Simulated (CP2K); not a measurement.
# C2H5ClSi (SMILES ClC1C[SiH2]1) at PBE/DZVP-MOLOPT-SR-GTH (core potential), part 2 of 2

CP2K 2026.2. The steps go on from the part before.

## (3) The distorted shape

The input, mol.inp:

```
&FORCE_EVAL
 METHOD Quickstep
 &DFT
  BASIS_SET_FILE_NAME BASIS_MOLOPT
  POTENTIAL_FILE_NAME GTH_POTENTIALS
  # Quickstep
  &QS
   METHOD GPW
   EPS_DEFAULT 1.0E-10
  &END QS
  &MGRID
   CUTOFF 400
   REL_CUTOFF 50
   NGRIDS 4
  &END MGRID
  # cluster boundary conditions
  &POISSON
   PERIODIC NONE
   POISSON_SOLVER MULTIPOLE
  &END POISSON
  &SCF
   SCF_GUESS ATOMIC
   EPS_SCF 1.0E-06
   MAX_SCF 100
   ADDED_MOS 5
   &DIAGONALIZATION
    ALGORITHM STANDARD
   &END DIAGONALIZATION
   &MIXING
    METHOD PULAY_MIXING
    ALPHA 0.3
    NBUFFER 8
   &END MIXING
  &END SCF
  # functional
  &XC
   &XC_FUNCTIONAL PBE
   &END XC_FUNCTIONAL
  &END XC
  &PRINT
   &MOMENTS
    PERIODIC F
    REFERENCE COM
    MAX_MOMENT 1
   &END MOMENTS
   &MO ON
    ENERGIES T
    OCCUPATION_NUMBERS T
    NDIGITS 6
    &EACH
     QS_SCF 0
    &END EACH
    ADD_LAST NUMERIC
   &END MO
   &HIRSHFELD OFF
   &END HIRSHFELD
  &END PRINT
 &END DFT
 # atoms, cell and kinds
 &SUBSYS
  # box in angstrom
  &CELL
   ABC 9.7 10.7 11.4
   PERIODIC NONE
  &END CELL
  &COORD
   UNIT bohr
   Cl    -0.8940540    -1.3445458    -4.2460653
   C     -0.5773359     0.1485268    -1.2897778
   C      2.0172581     0.0192695    -0.0130788
   Si    -0.5299038    -1.6440674     1.7220677
   H     -1.6999976     2.5636025    -1.3502093
   H      3.3946794    -1.1663446    -0.9653118
   H      2.8020613     1.8027931     0.6264045
   H     -0.5966111    -4.4276340     1.5988576
   H     -1.6758337    -0.4971926     3.9961642
  &END COORD
  &TOPOLOGY
   &CENTER_COORDINATES
   &END CENTER_COORDINATES
  &END TOPOLOGY
  &KIND Cl
   BASIS_SET DZVP-MOLOPT-SR-GTH-q7
   POTENTIAL GTH-PBE-q7
  &END KIND
  &KIND C
   BASIS_SET DZVP-MOLOPT-SR-GTH-q4
   POTENTIAL GTH-PBE-q4
  &END KIND
  &KIND Si
   BASIS_SET DZVP-MOLOPT-SR-GTH-q4
   POTENTIAL GTH-PBE-q4
  &END KIND
  &KIND H
   BASIS_SET DZVP-MOLOPT-SR-GTH-q1
   POTENTIAL GTH-PBE-q1
  &END KIND
 &END SUBSYS
&END FORCE_EVAL

&GLOBAL
 PROJECT mol
 RUN_TYPE ENERGY
 PRINT_LEVEL MEDIUM
&END GLOBAL
```

Run with:

```sh
$ OMP_NUM_THREADS=1 cp2k.psmp mol.inp > mol.out
```

What it wrote:

```text
CP2K| version string:                                       CP2K version 2026.2
 CP2K| Input file name                                                   mol.inp

 GLOBAL| Basis set file name                                        BASIS_MOLOPT
 GLOBAL| Potential file name                                      GTH_POTENTIALS
 GLOBAL| Coordinate file name                                      __STD_INPUT__
 GLOBAL| Method name                                                        CP2K
 GLOBAL| Project name                                                        mol
 GLOBAL| Run type                                                         ENERGY
 GLOBAL| FFT library                                                       FFTW3
 GLOBAL| Diagonalization library                                       ScaLAPACK
 GLOBAL| Global print level                                               MEDIUM
 GLOBAL| Total number of message passing processes                             1
 GLOBAL| Number of threads for this process                                    1
 GLOBAL| CPU model name                                                  UNKNOWN

 CELL| Volume [angstrom^3]:                                          1183.206000
 CELL| Vector a [angstrom]:       9.700     0.000     0.000   |a| =     9.700000
 CELL| Vector b [angstrom]:       0.000    10.700     0.000   |b| =    10.700000
 CELL| Vector c [angstrom]:       0.000     0.000    11.400   |c| =    11.400000
 CELL| Angle (b,c), alpha [degree]:                                    90.000000
 CELL| Angle (a,c), beta  [degree]:                                    90.000000
 CELL| Angle (a,b), gamma [degree]:                                    90.000000
 CELL| Numerically orthorhombic:                                             YES
 CELL| Periodicity                                                          NONE

 GENERATE|  Preliminary Number of Bonds generated:                             0
 GENERATE|  Achieved consistency in connectivity generation.

 PW_GRID| Information for grid number                                          1
 PW_GRID| Cutoff [a.u.]                                                     24.5
 PW_GRID| spherical cutoff:                                                   NO
 PW_GRID|   Bounds   1              0      49                Points:          50
 PW_GRID|   Bounds   2              0      49                Points:          50
 PW_GRID|   Bounds   3              0      49                Points:          50
 PW_GRID| Volume element (a.u.^3)  0.6388E-01     Volume (a.u.^3)      7984.6700
 PW_GRID| Grid span                                                    HALFSPACE

 DFT| Spin restricted Kohn-Sham (RKS) calculation                            RKS
 DFT| Multiplicity                                                             1
 DFT| Number of spin states                                                    1
 DFT| Charge                                                                   0
 DFT| Self-interaction correction (SIC)                                       NO
 DFT| Cutoffs: density                                              1.000000E-10
 DFT|          gradient                                             1.000000E-10
 DFT|          tau                                                  1.000000E-10
 DFT|          cutoff_smoothing_range                               0.000000E+00
 DFT| XC density smoothing                                                  NONE
 DFT| XC derivatives                                                          PW

 FUNCTIONAL| PBE:

 QS| Method:                                                                 GPW
 QS| Density plane wave grid type                        NON-SPHERICAL FULLSPACE
 QS| Number of grid levels:                                                    4
 QS| Density cutoff [a.u.]:                                                200.0
 QS| Multi grid cutoff [a.u.]: 1) grid level                               200.0
 QS|                           2) grid level                                66.7
 QS|                           3) grid level                                22.2
 QS|                           4) grid level                                 7.4
 QS| Grid level progression factor:                                          3.0
 QS| Relative density cutoff [a.u.]:                                        25.0
 QS| Interaction thresholds: eps_pgf_orb:                                1.0E-05
 QS|                         eps_filter_matrix:                          0.0E+00
 QS|                         eps_core_charge:                            1.0E-12
 QS|                         eps_rho_gspace:                             1.0E-10
 QS|                         eps_rho_rspace:                             1.0E-10
 QS|                         eps_gvg_rspace:                             1.0E-05
 QS|                         eps_ppl:                                    1.0E-02
 QS|                         eps_ppnl:                                   1.0E-07

 ATOMIC KIND INFORMATION

  1. Atomic kind: Cl                                    Number of atoms:       1

     Orbital Basis Set                                     DZVP-MOLOPT-SR-GTH-q7

       Number of orbital shell sets:                                           1
       Number of orbital shells:                                               5
       Number of primitive Cartesian functions:                                4
[... 148 lines left out ...]
  Step     Update method      Time    Convergence         Total energy    Change
[... 1 line left out ...]
  Decoupling Energy:                                               0.0000430568
[... 1 line left out ...]
  Decoupling Energy:                                               0.0000277185
[... 1 line left out ...]
  Decoupling Energy:                                               0.0000203190
[... 1 line left out ...]
  Decoupling Energy:                                               0.0000253591
[... 1 line left out ...]
  Decoupling Energy:                                               0.0000297679
[... 1 line left out ...]
  Decoupling Energy:                                               0.0000320345
[... 1 line left out ...]
  Decoupling Energy:                                               0.0000349777
[... 1 line left out ...]
  Decoupling Energy:                                               0.0000370808
[... 1 line left out ...]
  Decoupling Energy:                                               0.0000387732
[... 1 line left out ...]
  Decoupling Energy:                                               0.0000396785
[... 1 line left out ...]
  Decoupling Energy:                                               0.0000400786
[... 1 line left out ...]
  Decoupling Energy:                                               0.0000401490
[... 1 line left out ...]
  Decoupling Energy:                                               0.0000402371
[... 1 line left out ...]
  Decoupling Energy:                                               0.0000402432
[... 1 line left out ...]
  Decoupling Energy:                                               0.0000402496
[... 1 line left out ...]
  Decoupling Energy:                                               0.0000402536
[... 1 line left out ...]
  Decoupling Energy:                                               0.0000402590
[... 2 lines left out ...]
  *** SCF run converged in    17 steps ***

  Electronic density on regular grids:        -24.0000000000        0.0000000000
  Core density on regular grids:               23.9999999977       -0.0000000023
  Total charge density on r-space grids:       -0.0000000023
  Total charge density g-space grids:          -0.0000000023

  Overlap energy of the core charge distribution:               0.00000074319082
  Self energy of the core charge distribution:                -77.69414587338433
  Core Hamiltonian energy:                                     20.58653497140254
  Hartree energy:                                              33.26042417086731
  Exchange-correlation energy:                                 -9.30151460289455

  Total energy:                                               -33.14870059081820

 MO| EIGENVALUES AND OCCUPATION NUMBERS
 MO|
 MO|  Index      Eigenvalue [a.u.]        Eigenvalue [eV]             Occupation
 MO|      1              -0.785175             -21.365695               2.000000
 MO|      2              -0.690780             -18.797075               2.000000
 MO|      3              -0.514856             -14.009940               2.000000
[... 13 lines of this table left out ...]
 MO|     17               0.051767               1.408660               0.000000
 MO| Sum:                                                              24.000000
 MO| E(Fermi):           -0.207969 a.u.         -5.659119 eV
 MO| Band gap:            0.175490 a.u.          4.775322 eV

 !-----------------------------------------------------------------------------!
                     Mulliken Population Analysis

 #  Atom  Element  Kind  Atomic population                           Net charge
       1     Cl       1          7.036162                             -0.036162
       2     C        2          4.282434                             -0.282434
       3     C        2          4.250537                             -0.250537
[... 5 lines of this table left out ...]
       9     H        4          0.952540                              0.047460
 # Total charge                             24.000000                 -0.000000

 !-----------------------------------------------------------------------------!

 ELECTRIC/MAGNETIC MOMENTS
  Reference Point [Bohr]              8.02578772     10.03161686      9.66655782
  Charges
    Electronic=    -24.00000000    Core=    24.00000000    Total=     0.00000000
  Dipoles are based on the traditional operator.
  Dipole moment [Debye]
    X=  0.4055137E+00 Y=  0.5009399E+00 Z=  0.1618352E+01  Total=      1.7419657

 ENERGY| Total FORCE_EVAL ( QS ) energy [hartree]            -33.148700590818201

 MEMORY| Estimated peak process memory [MiB]                                1575

 -------------------------------------------------------------------------------
 ----                             MULTIGRID INFO                            ----
 -------------------------------------------------------------------------------
 count for grid        1:           9744          cutoff [a.u.]          200.00
 count for grid        2:           9794          cutoff [a.u.]           66.67
 count for grid        3:           5933          cutoff [a.u.]           22.22
 count for grid        4:           1344          cutoff [a.u.]            7.41
 total gridlevel count  :          26815

 -------------------------------------------------------------------------------
 -                                                                             -
 -                                T I M I N G                                  -
 -                                                                             -
 -------------------------------------------------------------------------------
 SUBROUTINE                       CALLS  ASD         SELF TIME        TOTAL TIME
                                MAXIMUM       AVERAGE  MAXIMUM  AVERAGE  MAXIMUM
 CP2K                                 1  1.0    0.145    0.145   29.134   29.134
 qs_energies                          1  2.0    0.000    0.000   28.383   28.383
 scf_env_do_scf                       1  3.0    0.000    0.000   27.804   27.804
 scf_env_do_scf_inner_loop           17  4.0    0.001    0.001   27.804   27.804
 qs_ks_update_qs_env                 17  5.0    0.000    0.000   21.581   21.581
 rebuild_ks_matrix                   17  6.0    0.000    0.000   21.580   21.580
 qs_ks_build_kohn_sham_matrix        17  7.0    0.002    0.002   21.580   21.580
 qs_vxc_create                       17  8.0    0.000    0.000   16.743   16.743
 xc_vxc_pw_create                    17  9.0    0.200    0.200   16.743   16.743
 fft_wrap_pw1pw2                    311 10.1    0.005    0.005   16.541   16.541
 fft_wrap_pw1pw2_200                206 11.4    2.111    2.111   16.136   16.136
 xc_rho_set_and_dset_create          17 10.0    0.135    0.135    9.851    9.851
 xc_pw_derive                       102 11.0    0.001    0.001    9.008    9.008
 fft3d_s                            312 12.0    8.653    8.653    8.660    8.660
 xc_pw_divergence                    17 10.0    0.000    0.000    6.611    6.611
 -------------------------------------------------------------------------------

 -------------------------------------------------------------------------------
```

It took 29 s on 1 thread of Arm Neoverse V2, shared host; peak memory 1.6 GiB.

## (4) What came out

The summary covers parts 1 to 2.

Level: PBE/DZVP-MOLOPT-SR-GTH (core potential).

| quantity | value |
| --- | --- |
| first shape: total energy | -33.18610 Eh |
| first shape: dipole moment | 1.78 D |
| first shape: HOMO energy | -5.73 eV |
| first shape: LUMO energy | -0.85 eV |
| first shape: HOMO–LUMO gap | 4.88 eV |
| distorted shape: total energy | -33.14870 Eh |
| distorted shape: dipole moment | 1.74 D |
| distorted shape: HOMO energy | -5.66 eV |
| distorted shape: LUMO energy | -0.88 eV |
| distorted shape: HOMO–LUMO gap | 4.78 eV |
| energy change with the C2–H5 bond stretched from 1.084 to 1.410 Å | 1.018 eV |

**Reading.** With the C2–H5 bond stretched from 1.084 to 1.410 Å the energy rises by 1.02 eV (98 kJ/mol). The first shape isn't relaxed at this level, so the change isn't measured from a minimum.
